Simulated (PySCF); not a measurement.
**O2Ti (TiO2): an attempt with PySCF**

Wanted: a short trajectory of O2Ti (TiO2).

Program for the calculation: PySCF 2.14.0.

## (1) The system as given

O2Ti has 3 atoms, charge 0, and is taken as a singlet. SMILES: `[O]=[Ti]=[O]`. Geometry: a GFN2-xTB relaxation, a rough one for these elements and not checked as a minimum. The run starts from this shape.

Bond lengths: Ti1–O2 1.630 Å, Ti1–O3 1.630 Å. Angles: O2–Ti1–O3 113.6°.

## (2) The run

run.py reads:

```python
import numpy
from pyscf import gto, dft
from pyscf import md

system = gto.Mole()
system.atom = '''
Ti
O 1 1.629684
O 1 1.629728 2 113.62734
'''
system.basis = 'lanl2dz'
system.max_memory = 1860
system.verbose = 3
system.spin = 0
system.ecp = {'Ti': 'lanl2dz'}
system.charge = 0
system.build()

calc0 = dft.RKS(system)
calc0.xc = 'b97-k'
calc0.disp = 'd4'
veloc = md.distributions.MaxwellBoltzmannVelocity(system, T=300, rng=numpy.random.default_rng(301))
frames = []
dyn = md.integrators.NVTBerendson(calc0.nuc_grad_method().as_scanner(), dt=10.3, steps=15, veloc=veloc, T=300, taut=500, incore_anyway=True, frames=frames)
dyn.run()
print('time (au)  E_pot  E_kin  E_tot')
for f in frames:
    print('%8.1f %15.8f %12.8f %15.8f' % (f.time, f.epot, f.ekin, f.etot))
```

Command:

```
$ OMP_NUM_THREADS=1 python run.py
```

The log of the run:

```text
BOMD Time 0.00
RuntimeError: Functional 'b97-k' not known
```

Wall time 0.58 s (1 thread of Intel Xeon 6975P-C (Granite Rapids), shared host); peak memory 0.2 GiB.

## (3) Diagnosis

The program refused the input.

The telling line is `RuntimeError: Functional 'b97-k' not known`. What is wrong: dispersion not defined. To mend it: dispersion none in place of D4.
